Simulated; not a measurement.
# AgB: one candidate of a structure search, part 2 of 3

Where does this trial cell of AgB go when cell and atoms are let free?

DFT PBE, scalar-relativistic, plane waves, PAW.

### Step 4. Coarse relaxation, continued

The end of the coarse run is made exact in the group found at a tolerance of 0.06 Å and reduced to its primitive cell.

Input file input.yaml:

```yaml
crystal:
  lattice:
    - [3.2057888161, 0.0, 0.0]
    - [-1.6028944081, 2.7762945539, 0.0]
    - [0.0, 0.0, 2.8879727079]
  atoms:
    - { symbol: Ag, position: [0.3333333333, 0.6666666667, 0.5] }
    - { symbol: B, position: [0.0, 0.0, 0.0] }
basis:
  ecutwfc: 420
kpoints:
  mp_grid: { grid: [6, 6, 6] }
hamiltonian:
  xc: pbe
scf:
  occupations: { method: gaussian, width: 0.1 }
  lower_state_search: "off"
output:
  forces: true
  stress: true
  eigenvalues: true
relax:
  adjacent_minimum: "off"
  f_tol: 0.04
  max_steps: 70
  cell: { stress_tol: 0.4 }
```

Command:

```sh
dft run input.yaml --threads 1 --pin off --max-ram 2560MiB --backend cpu --events-out ev --progress --plain --runs-dir out
```

Log, cut to the lines that bear on the results:

```text
Warning: RAYON_NUM_THREADS=1 ignored (pool sized by the plan → 1); use --threads N
[...]
Pseudopotentials: kind: paw
Pseudopotential: Ag, paw, valence charge 19, recommended cutoff 420 eV (normal), Ag.paw
Pseudopotential: B, paw, valence charge 3, recommended cutoff 420 eV (normal), B.paw
Functional definition: PBE
[...]
Crystal: 2 atoms, lattice volume = 25.704 Å³
[...]
--- Relaxed structure (2 steps of the walk, 2 accepted, 1 SCFs on fresh bases) ---
  F+E_penalty+E_count = -7744.01861211 eV   max|allowed force component| = 1.018e-16 eV/Å   (the final SCF, on the basis selected at the relaxed cell)
  cell:  # Å, volume = 25.7483 Å³
    - [3.2400333332654743, 2.917573868999814e-11, 0.0]
    - [-1.6200166666580043, 2.805951175701685, 0.0]
    - [0.0, 0.0, 2.8321675263540693]
  atoms:
    - { symbol: Ag, position: [0.33333333333333326, 0.6666666666666667, 0.5] }
    - { symbol: B, position: [0.0, -2.7755575615628914e-17, 0.0] }
```

It took 6.8 s on 1 thread of Arm Neoverse N1, shared host; peak memory 0.28 GiB.

The steps of the relaxation:

| step | energy from step 1 (eV/cell) | largest force component (eV/Å) | pressure (GPa) | volume (Å³) |
| --- | --- | --- | --- | --- |
| 1 | 0.0000 | 0.0000 | -0.39 | 25.70 |
| 2 | -0.0064 | 0.0000 | -0.14 | 25.75 |
| 3 | -0.0064 | 0.0000 | -0.14 | 25.75 |

Step 1 is the start. Step 3 repeats the geometry before it on a plane-wave basis chosen anew for that cell, so its energy need not be comparable with the rows above.

|  | before | after | change |
| --- | --- | --- | --- |
| a (Å) | 3.206 | 3.240 | +1.1 % |
| b (Å) | 3.206 | 3.240 | +1.1 % |
| c (Å) | 2.888 | 2.832 | -1.9 % |
| volume (Å³/atom) | 12.85 | 12.87 | +0.2 % |
| shortest distance (Å) | 2.348 | 2.346 | -0.1 % |
| space group (0.01 Å) | P-6m2 | P-6m2 | same |

The run keeps the 12 symmetry operations of the start, so it could not have lowered the symmetry.

[end of part 2 of 3]
